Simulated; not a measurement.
# H₂ on a two-dimensional sheet of GaP of the honeycomb type: a line through a two-coordinate scan

How does the energy of H₂ on a two-dimensional sheet of GaP of the honeycomb type (8 atoms of substrate and one adsorbate in a 2 × 2 cell) vary with height of the H2 axis above the plane of Ga1, at distance H9-H10 = 0.650 Å?

Computed with an electronic-structure code (DFT PBE+D3(BJ), scalar-relativistic, plane waves, PAW, unless a step's input says otherwise).

24 further runs of the same task are left out: 24 set aside as unsound or not needed.

## (1) The structure to begin with

The structure is monoclinic, space group Cm (No. 8). Conventional cell: a = 13.445 Å, b = 7.762 Å, c = 18.397 Å, α = 90.00°, β = 90.00°, γ = 90.00°. Around Ga (site symmetry m) lie 3 P at 2.28 Å. Ga (site symmetry 1) is surrounded by 3 P at 2.28 Å. Around Ga (site symmetry m) lie 2 H at 1.25 Å. P (site symmetry m) is surrounded by 3 Ga at 2.28 Å. Around P (site symmetry 1) lie 3 Ga at 2.28 Å. P (site symmetry m) has 2 H at 1.44 Å as nearest neighbours. H (site symmetry 1) is surrounded by 1 H at 0.65 Å.

As a file:

```cif
data_structure
_symmetry_space_group_name_H-M 'P 1'
_symmetry_Int_Tables_number 1
_cell_length_a 7.7624
_cell_length_b 7.7624
_cell_length_c 18.3968
_cell_angle_alpha 90.000
_cell_angle_beta 90.000
_cell_angle_gamma 120.000
_cell_volume 959.99
loop_
_atom_site_label
_atom_site_type_symbol
_atom_site_fract_x
_atom_site_fract_y
_atom_site_fract_z
_atom_site_occupancy
Ga1 Ga 0.16667 0.33333 0.23900 1
Ga2 Ga 0.16667 0.83333 0.23900 1
Ga3 Ga 0.66667 0.33333 0.23900 1
Ga4 Ga 0.66667 0.83333 0.23900 1
P1 P 0.33333 0.16667 0.21743 1
P2 P 0.33333 0.66667 0.21743 1
P3 P 0.83333 0.16667 0.21743 1
P4 P 0.83333 0.66667 0.21743 1
H1 H 0.79187 0.79187 0.26346 1
H2 H 0.70813 0.70813 0.26346 1
```

This is the geometry of the first run shown, built on a cell relaxed beforehand with the same method.

## (2) What is varied

Atoms count from 1 in the order of the input.

H2 lies flat over one site of a rigid substrate while its bond length and height are varied.

First coordinate, distance H9-H10: 8 values from 0.650 to 2.650 Å. Second coordinate, height of the H2 axis above the plane of Ga1: 9 values from 0.45 to 3.60 Å.

Nothing else is relaxed. Points are written as (first, second).

## (3) The run at (0.650 Å, 0.45 Å)

A dipole layer in the vacuum cancels the field that periodic copies would set up if the slab's two faces differ.

Input file input.yaml:

```yaml
crystal:
  lattice:
    - [7.762415774, 0.0, 0.0]
    - [-3.881207887, 6.722449255, 0.0]
    - [0.0, 0.0, 18.3968054408]
  atoms:
    - { symbol: Ga, position: [0.1666666667, 0.3333333333, 0.2389983117] }
    - { symbol: Ga, position: [0.1666666667, 0.8333333333, 0.2389983117] }
    - { symbol: Ga, position: [0.6666666667, 0.3333333333, 0.2389983117] }
    - { symbol: Ga, position: [0.6666666667, 0.8333333333, 0.2389983117] }
    - { symbol: P, position: [0.3333333333, 0.1666666667, 0.2174290538] }
    - { symbol: P, position: [0.3333333333, 0.6666666667, 0.2174290538] }
    - { symbol: P, position: [0.8333333333, 0.1666666667, 0.2174290538] }
    - { symbol: P, position: [0.8333333333, 0.6666666667, 0.2174290538] }
    - { symbol: H, position: [0.7918684646, 0.7918683538, 0.2634590802] }
    - { symbol: H, position: [0.7081315354, 0.7081316462, 0.2634590802] }
basis:
  ecutwfc: 420
kpoints:
  mp_grid: { grid: [6, 6, 1] }
hamiltonian:
  xc: pbe
  pseudopotentials: { kind: paw, paw: { folder: soft_1 } }
  dispersion: d3bj
scf:
  occupations: { method: gaussian, width: 0.05 }
output:
  forces: true
  eigenvalues: true
efield:
  axis: 3
  dipole_correction: true
  ramp_width: 0.04
```

The run is started by

```bash
dft run input.yaml --threads 1 --pin off --max-ram 3072MiB --backend cpu --events-out ev --progress --plain --runs-dir out
```

The log of the run, shortened:

```text
Warning: the atoms were moved onto the symmetric positions of the space group found under crystal.symmetry.tolerance 1.0e-5 (fractional; no operation is sought that the atoms, as they stand in a round, miss by more than twice it, and no atom is moved by as much as it), and the run uses [...]
Warning: RAYON_NUM_THREADS=1 ignored (pool sized by the plan → 1); use --threads N
[...]
Pseudopotentials: kind: paw
Pseudopotential: Ga, paw, valence charge 13, recommended cutoff 420 eV (normal), <dir>
Pseudopotential: P, paw, valence charge 5, recommended cutoff 420 eV (normal), <dir>
Pseudopotential: H, paw, valence charge 1, recommended cutoff 420 eV (normal), <dir>
Functional definition: PBE
[...]
Crystal: 10 atoms, lattice volume = 959.990 Å³
[...]
SCF converged after 14 iterations
Free energy (F): -18176.514797 eV
[...]
E sigma→0 (E₀):  -18176.511103 eV
Entropy (-TS):   -0.007389 eV (-0.739 meV/atom)
Fermi energy:    -1.864283 eV
Dipole field:    D = 0.049612 V/Å  (p = 0.263202 e·Å, saw-weighted, corrected)
Work function:   Φ+ = 3.5009 eV   Φ− = 4.4136 eV
Levels:          The Fermi level and band energies are counted from a zero that moves with the ramp; work functions are not
[...]
--- Forces (eV/Å), atoms counted from 1 ---
  atom   1  Ga    -0.00736166     0.00425025    -0.01464869
  atom   2  Ga     0.50917801     0.04602129    -0.10883355
  atom   3  Ga     0.21473340    -0.46397174    -0.10883355
  atom   4  Ga   -16.46832018     9.50798909    -6.54291233
  atom   5  P     -0.13372827     0.07720805    -0.06936536
  atom   6  P     -0.27371776    -0.23974123    -0.31295420
  atom   7  P      0.07076312     0.35691715    -0.31295420
  atom   8  P      7.51398811    -4.33820306    -6.63231835
[...]
--- Band table (eV; the first three rows and the last of 13) ---
[...]
```

It took 20 s on 1 thread of AMD EPYC 9R45 (Zen 5), shared host; peak memory 1.1 GiB.

Read from this run: work function 3.50 eV (top face), 4.41 eV (bottom face); dipole along +c 0.263 e·Å per cell.

## (4) Grid point (0.650 Å, 0.77 Å)

input.yaml: that of step 3 with these lines changed.

```diff
@@ -14,4 +14,4 @@
     - { symbol: P, position: [0.8333333333, 0.6666666667, 0.2174290538] }
-    - { symbol: H, position: [0.7918684646, 0.7918683538, 0.2634590802] }
-    - { symbol: H, position: [0.7081315354, 0.7081316462, 0.2634590802] }
+    - { symbol: H, position: [0.7918684646, 0.7918683538, 0.2808534045] }
+    - { symbol: H, position: [0.7081315354, 0.7081316462, 0.2808534045] }
 basis:
```

The run is started by

```bash
dft run input.yaml --threads 1 --pin off --max-ram 3072MiB --backend cpu --events-out ev --progress --plain --runs-dir out
```

The log of the run:

```text
Warning: the atoms were moved onto the symmetric positions of the space group found under crystal.symmetry.tolerance 1.0e-5 (fractional; no operation is sought that the atoms, as they stand in a round, miss by more than twice it, and no atom is moved by as much as it), and the run uses the moved positions. Before a round's move an operation carried an atom to 1.49e-6 Å from where it should land, the largest such distance. Atom 8 (counting from 0) moved farthest, by 7.45e-7 Å; the longest move in fractions of the cell, of whichever atom, is 7.8e-3 of the tolerance, in 1 round. To run the atoms as typed, lower crystal.symmetry.tolerance until the operations that they miss are no longer found, or set crystal.symmetry.detect: false (a key that needs symmetry detection or time reversal refuses this as the deck is read). The positions used, in the order of the run's atom list: position: [0.1666666667, 0.3333333333, 0.2389983117]; position: [0.1666666667, 0.8333333333, 0.2389983117]; position: [0.6666666667, 0.3333333333, 0.2389983117]; position: [0.6666666667, 0.8333333333, 0.2389983117]; position: [0.3333333333, 0.1666666667, 0.2174290538]; position: [0.3333333333, 0.6666666667, 0.2174290538]; position: [0.8333333333, 0.1666666667, 0.2174290538]; position: [0.8333333333, 0.6666666667, 0.2174290538]; position: [0.7918684092, 0.7918684092, 0.2808534045]; position: [0.7081315908, 0.7081315908, 0.2808534045]; The lattice was moved too: crystal.lattice keeps the space group found at crystal.symmetry.tolerance 1.0e-5 only nearly: the operation that it misses by the most changes a squared length by the fraction 5.42e-12. The run uses the lattice that is a stretch of the typed one, with no rotation, onto the one that keeps every operation to a double's rounding (on a very oblique basis the stretch itself rounds by more); the deck's lattice vector that moved farthest moved by 1.05e-11 Å. To run the lattice as typed, set crystal.symmetry.detect: false, as for the atoms. crystal.lattice made exact, in Å and degrees: [[7.762415773990886, -5.261596784807234e-12, 0.0], [-3.881207887, 6.722449255010523, 0.0], [0.0, 0.0, 18.3968054408]]. Pasted over the deck's crystal.lattice, beside positions in fractional coordinates, it runs the same cell (given as lengths and angles, that cell in the form's own orientation, a rigid turn of the misfit's size from the one run here, for which a checkpoint.post_process_only pass over this run's state can be refused: where this run relaxes nothing, give such a pass this deck's own crystal.lattice, as typed; behind a relaxation, as crystal.lattice, the state's own cell, identity.cell in its checkpoint.json), and a matrix so pasted ends this notice, except on a very skew basis of the lattice, where the rounding of the pasted numbers themselves can read as a misfit: the cell is then moved again, and that move is told again. The lattice as run is in this notice's lattice.as_run_ang field (Run.prep()["deck_notices"] in Python, the deck_notice line of an events file, deck_notices of dft run --dry-run=json, or deck_notices in record.json in the deck's checkpoint.write directory).
Warning: RAYON_NUM_THREADS=1 ignored (pool sized by the plan → 1); use --threads N
Engine: dft, x86_64-unknown-linux-gnu
[... 5 set-up lines as earlier in the session ...]
  parameter kappa = 0.804
  parameter beta = 0.06672455060314922
  exchange = pbe_x(kappa = kappa, mu = beta*pi^2/3)
  correlation = pbe_c(beta = beta)
Crystal: 10 atoms, lattice volume = 959.990 Å³
Basis set: ecut = 420 eV, 18751 PW (Γ), exchange–correlation on 108×108×250 points (8 copies of the dense FFT grid, shifted against one another)
Bands: 47, of which v1, the nominal top of the filled ones, is band 37 counted from 1 (36 counted from 0)
Symmetry: 2 space group operations
Space group: Cm (ITA 8), of the structure as read, at distance tolerance 9.9e-5 Å
k-points: 13 of 36 (time reversal used)
Non-local potential: Ga, projectors of the file, l = 0: 2, l = 1: 2, l = 2: 3, l = 3: 1
Non-local potential: P, projectors of the file, l = 0: 2, l = 1: 2, l = 2: 1
Non-local potential: H, projectors of the file, l = 0: 2, l = 1: 1
PAW form: soft (Blöchl's): semilocal exchange-correlation on the pseudo side does not see the compensation charge
PAW one-centre angular grid: Ga, 590 points (default); XC on 64 Gauss nodes
PAW one-centre angular grid: P, 110 points (default); XC on 64 Gauss nodes
PAW one-centre angular grid: H, 110 points (default); XC on 64 Gauss nodes
Initial density: superposition of atomic densities (neutral atoms: chi_scale 0, normalization atom)
Initial wavefunctions: pseudopotential atomic-orbital guess
Functional: x = pbe(κ = 0.804, μ = 0.2195149727645171), c = pbe(β = 0.06672455060314922)
SCF iter   1: F=—  HF=-18183.256217 eV  |F-HF|=—  |Δ(HF+E_count)|=         —  Δρ=2.69e-2  dr2=8.94e0  ethr=3.10e-3  p=-0.000 e·Å  D=-2.72e-6 V/Å  ΔV_dip=0.00 eV  dr2_dipole=1.41e-1  V_vac-E_F(+/−)=5.74/5.74 eV  ⟨swp⟩=12.1  Hψ=3833  notcnv=0  defer=3
efield: sawtooth ramp at fractional position 0.7291 (placed from the atoms, in the widest stretch of the axis that holds none; the zero of the levels goes with the place), width 0.0400; the density the first Hamiltonian is built on has a dipole p = -0.000 e·Å; the dipole correction subtracts the counter field D = -2.72e-6 V/Å, which shifts the + side's vacuum level by +0.00 eV against the − side's; the planar-averaged density in the ramp window peaks in size at 2.4e-6 e/Å³
preconditioner: auto → Resta (q_TF=auto, 1.780 Å⁻¹)  ε∞=1.6  [insulator: Δε(μ)=0.826 eV  Ē_g=13.388 eV  σ=0.050 eV  W_gap=1.00  n_scr=94 (ndim 8)  ℏωp=10.3 eV  f_vac=0.718  D(μ)=0.00/eV (n_scr^D=0)  ε∞_Penn≈1.6  vacuum switching on, ρ_ref=1.3e-2 e/Å³]
SCF iter   2: F=—  HF=-18180.970515 eV  |F-HF|=—  |Δ(HF+E_count)|=    2.29e0  Δρ=1.18e-2  dr2=1.28e0  ethr=3.10e-3  p=0.423 e·Å  D=7.98e-2 V/Å  ΔV_dip=-1.47 eV  dr2_dipole=5.96e-2  V_vac-E_F(+/−)=3.72/5.18 eV  ⟨swp⟩=3.3  Hψ=1340  notcnv=0  defer=60
SCF iter   3: F=—  HF=-18180.780565 eV  |F-HF|=—  |Δ(HF+E_count)|=   1.90e-1  Δρ=5.38e-3  dr2=3.48e-1  ethr=1.74e-3  p=0.166 e·Å  D=3.14e-2 V/Å  ΔV_dip=-0.58 eV  dr2_dipole=3.08e-2  V_vac-E_F(+/−)=4.03/4.61 eV  ⟨swp⟩=4.2  Hψ=1262  notcnv=0  defer=60
SCF iter   4: F=—  HF=-18180.726652 eV  |F-HF|=—  |Δ(HF+E_count)|=   5.39e-2  Δρ=1.60e-3  dr2=3.06e-2  ethr=4.70e-4  p=0.338 e·Å  D=6.36e-2 V/Å  ΔV_dip=-1.17 eV  dr2_dipole=2.70e-3  V_vac-E_F(+/−)=3.50/4.67 eV  ⟨swp⟩=3.5  Hψ=1108  notcnv=0  defer=59
SCF iter   5: F=—  HF=-18180.725689 eV  |F-HF|=—  |Δ(HF+E_count)|=   9.63e-4  Δρ=5.63e-4  dr2=2.56e-3  ethr=4.14e-5  p=0.299 e·Å  D=5.64e-2 V/Å  ΔV_dip=-1.04 eV  dr2_dipole=9.79e-5  V_vac-E_F(+/−)=3.52/4.56 eV  ⟨swp⟩=2.8  Hψ=1215  notcnv=0  defer=58
SCF iter   6: F=—  HF=-18180.725547 eV  |F-HF|=—  |Δ(HF+E_count)|=   1.42e-4  Δρ=1.71e-4  dr2=2.80e-4  ethr=3.46e-6  p=0.308 e·Å  D=5.81e-2 V/Å  ΔV_dip=-1.07 eV  dr2_dipole=6.81e-6  V_vac-E_F(+/−)=3.50/4.57 eV  ⟨swp⟩=2.2  Hψ=1036  notcnv=0  defer=58
SCF iter   7: F=—  HF=-18180.725622 eV  |F-HF|=—  |Δ(HF+E_count)|=   7.53e-5  Δρ=5.73e-5  dr2=5.28e-5  ethr=3.78e-7  p=0.306 e·Å  D=5.77e-2 V/Å  ΔV_dip=-1.06 eV  dr2_dipole=1.82e-7  V_vac-E_F(+/−)=3.50/4.56 eV  ⟨swp⟩=2.1  Hψ=1035  notcnv=0  defer=58
SCF iter   8: F=—  HF=-18180.725548 eV  |F-HF|=—  |Δ(HF+E_count)|=   7.45e-5  Δρ=1.95e-5  dr2=2.92e-6  ethr=7.13e-8  p=0.306 e·Å  D=5.77e-2 V/Å  ΔV_dip=-1.06 eV  dr2_dipole=6.10e-10  V_vac-E_F(+/−)=3.50/4.56 eV  ⟨swp⟩=2.0  Hψ=1083  notcnv=0  defer=58
SCF iter   9: F=—  HF=-18180.725552 eV  |F-HF|=—  |Δ(HF+E_count)|=   4.45e-6  Δρ=6.89e-6  dr2=3.82e-7  ethr=3.95e-9  p=0.306 e·Å  D=5.77e-2 V/Å  ΔV_dip=-1.06 eV  dr2_dipole=2.43e-11  V_vac-E_F(+/−)=3.50/4.56 eV  ⟨swp⟩=3.2  Hψ=1283  notcnv=0  defer=58
SCF iter  10: F=-18180.725553 eV  HF=-18180.725553 eV  |F-HF|=8.67e-9  |Δ(HF+E_count)|=   4.97e-7  Δρ=2.15e-6  dr2=4.28e-8  ethr=1.35e-10  p=0.306 e·Å  D=5.77e-2 V/Å  ΔV_dip=-1.06 eV  dr2_dipole=2.09e-12  V_vac-E_F(+/−)=3.50/4.56 eV  ⟨swp⟩=20.4  Hψ=4042  notcnv=0
SCF 1 converged in 10 iterations: F = -18180.725553 eV  dr2 = 4.28e-8
SCF converged after 10 iterations
Free energy (F): -18180.725553 eV
Harris-Foulkes:  -18180.725553 eV  (|F-HF|=8.67e-9)
Internal energy: -18180.725553 eV  (E = F + TS)
E sigma→0 (E₀):  -18180.725553 eV
Entropy (-TS):   -0.000000 eV (-0.000 meV/atom)
Fermi energy:    -1.930286 eV
Dipole field:    D = 0.057702 V/Å  (p = 0.306123 e·Å, saw-weighted, corrected)
Work function:   Φ+ = 3.5022 eV   Φ− = 4.5637 eV
Levels:          The Fermi level and band energies are counted from a zero that moves with the ramp; work functions are not
--- Per-component energies (eV) ---
  E_band       = -987.386512
  E_kinetic    = 755.896003
  E_local      = -29920.530310  (includes V_loc(G=0)·N_el)
  E_nonlocal   = -240.230366
  E_hartree    = 15280.940542
  E_xc         = -562.400256
  E_vxc        = -489.921557  (∫ρ·V_xc dr)
  E_paw        = -10197.542864  (= ΣΔE_a)
  E_vpaw       = -1655.655552  (= ΣTr[D̂ρ^β])
  E_aug_tail   = -0.003514  (compensation charges beyond the density's cutoff)
  E_efield     = 0.008832  (sawtooth field / dipole correction)
  E_vefield    = 1.183494  (∫n·V_field dr)
  E_ewald      = 6704.296420
  E_disp       = -1.160039  (pairwise vdW)
  E_smearing   = -0.000000  (= −TS)
  E_closure    = 0.000000  (closes the sum)
  Σ components = -18180.725553   (vs F -18180.725553, Δ=0.00e0)
--- Forces (eV/Å), atoms counted from 1 ---
  atom   1  Ga    -0.04739812     0.02736532     0.00448353
  atom   2  Ga     0.16631287    -0.04328452    -0.08636042
  atom   3  Ga     0.12064193    -0.12238891    -0.08636042
  atom   4  Ga    -7.60740461     4.39213710    -4.96307706
  atom   5  P     -0.03526554     0.02036057    -0.08302041
  atom   6  P     -0.13776694    -0.31914871    -0.26769955
  atom   7  P      0.20750742     0.27888402    -0.26769955
  atom   8  P      5.00935800    -2.89215419    -5.48124377
  atom   9  H      5.06514330     6.08954676     5.61547701
  atom  10  H     -2.74113054    -7.43131615     5.61547701
  max |Σ_I F_I| component: 2.36e-5 eV/Å
--- Band table (eV; the first three rows and the last of 13) ---
  k-point 0: bands = ["-20.3310", "-18.4968", "-18.3698", "-18.1629", "-18.0707", "-17.7589", "-17.7444", "-17.7127", "-17.7088", "-17.6640", "-17.6468", "-17.6447", "-17.6229", "-17.6184", "-17.6073", "-17.5988", "-17.5957", "-17.5804", "-17.5555", "-17.5502", "-16.5896", "-13.8383", "-12.6215", "-12.6181", "-11.5051", "-9.6151", "-9.4515", "-8.1542", "-5.5357", "-5.4825", "-5.2417", "-4.7044", "-3.8690", "-3.8020", "-3.7966", "-3.7025", "-2.6380", "-1.7827", "-1.6350", "-1.3039", "-1.1839", "-0.8517", "-0.6197", "0.2851", "1.0248", "1.1722", "1.7571"]
  k-point 1: bands = ["-20.3307", "-18.4966", "-18.3695", "-18.1618", "-18.0706", "-17.7557", "-17.7431", "-17.7117", "-17.7079", "-17.6654", "-17.6488", "-17.6455", "-17.6224", "-17.6188", "-17.6080", "-17.5978", "-17.5967", "-17.5817", "-17.5561", "-17.5512", "-16.5866", "-13.8122", "-12.7481", "-12.6325", "-11.5164", "-9.4413", "-9.2014", "-8.0861", "-5.8136", "-5.6169", "-5.3307", "-4.8272", "-4.4191", "-3.9751", "-3.8456", "-3.7547", "-2.5886", "-1.5732", "-1.2642", "-1.0133", "-0.9218", "-0.4474", "-0.2851", "0.3663", "1.0611", "1.3206", "1.8535"]
  k-point 2: bands = ["-20.3301", "-18.4961", "-18.3691", "-18.1597", "-18.0704", "-17.7485", "-17.7409", "-17.7115", "-17.7039", "-17.6681", "-17.6532", "-17.6478", "-17.6213", "-17.6195", "-17.6100", "-17.5986", "-17.5951", "-17.5850", "-17.5571", "-17.5532", "-16.5807", "-13.7384", "-12.9987", "-12.6699", "-11.5058", "-9.1790", "-8.5211", "-7.8461", "-6.3786", "-6.0698", "-5.8461", "-5.0801", "-4.7013", "-4.3167", "-3.9833", "-3.7849", "-2.5129", "-1.3737", "-0.8552", "-0.5749", "-0.3495", "0.3922", "0.4529", "0.8192", "1.3904", "1.6685", "2.1714"]
  k-point 12: bands = ["-20.3289", "-18.4946", "-18.3680", "-18.1615", "-18.0701", "-17.7566", "-17.7391", "-17.7037", "-17.7031", "-17.6587", "-17.6569", "-17.6489", "-17.6252", "-17.6211", "-17.6110", "-17.5985", "-17.5958", "-17.5810", "-17.5598", "-17.5571", "-16.5763", "-13.7032", "-13.2112", "-12.6965", "-11.1226", "-9.0505", "-8.8485", "-7.1962", "-6.6995", "-6.6632", "-5.9215", "-4.9009", "-4.8258", "-4.6199", "-4.2561", "-3.7068", "-2.0778", "-0.7374", "-0.7105", "-0.5263", "-0.1644", "0.4863", "0.6814", "1.0728", "1.6538", "1.9540", "2.1890"]
```

Wall time 18 s (1 thread of AMD EPYC 9R45 (Zen 5), shared host); peak memory 1.1 GiB.

This gives gap on the mesh 0.30 eV (a mesh can miss band crossings, so it may be none); dipole along +c 0.306 e·Å per cell.

## (5) Point (0.650 Å, 1.09 Å)

input.yaml: that of step 4 with these lines changed.

```diff
@@ -14,4 +14,4 @@
     - { symbol: P, position: [0.8333333333, 0.6666666667, 0.2174290538] }
-    - { symbol: H, position: [0.7918684646, 0.7918683538, 0.2808534045] }
-    - { symbol: H, position: [0.7081315354, 0.7081316462, 0.2808534045] }
+    - { symbol: H, position: [0.7918684646, 0.7918683538, 0.2982477288] }
+    - { symbol: H, position: [0.7081315354, 0.7081316462, 0.2982477288] }
 basis:
```

The run is started by

```bash
dft run input.yaml --threads 1 --pin off --max-ram 3072MiB --backend cpu --events-out ev --progress --plain --runs-dir out
```

The log of the run, shortened:

```text
[...]
SCF converged after 10 iterations
Free energy (F): -18183.591014 eV
[...]
E sigma→0 (E₀):  -18183.591014 eV
Fermi energy:    -2.019281 eV
Dipole field:    D = 0.064310 V/Å  (p = 0.341178 e·Å, saw-weighted, corrected)
Work function:   Φ+ = 3.5326 eV   Φ− = 4.7156 eV
Levels:          The Fermi level and band energies are counted from a zero that moves with the ramp; work functions are not
[...]
  atom   2  Ga    -0.04838821    -0.08769979    -0.08237951
  atom   3  Ga     0.05175615     0.08575531    -0.08237951
  atom   4  Ga    -2.84956275     1.64519582    -2.61048551
  atom   5  P     -0.01816965     0.01049025    -0.03802819
  atom   6  P     -0.03459931    -0.21809236    -0.10328423
  atom   7  P      0.17157387     0.13901006    -0.10328423
  atom   8  P      3.07326356    -1.77434954    -3.87758044
[...]
--- Band table (eV; the first three rows and the last of 13) ---
[...]
```

It took 18 s on 1 thread of AMD EPYC 9R45 (Zen 5), shared host; peak memory 1.1 GiB.

This gives gap on the mesh 0.80 eV; ionisation potential 3.93 eV (top face), 5.11 eV (bottom face); electron affinity 3.13 eV (top face), 4.32 eV (bottom face); dipole along +c 0.341 e·Å per cell.

[end of part 1 of 4]
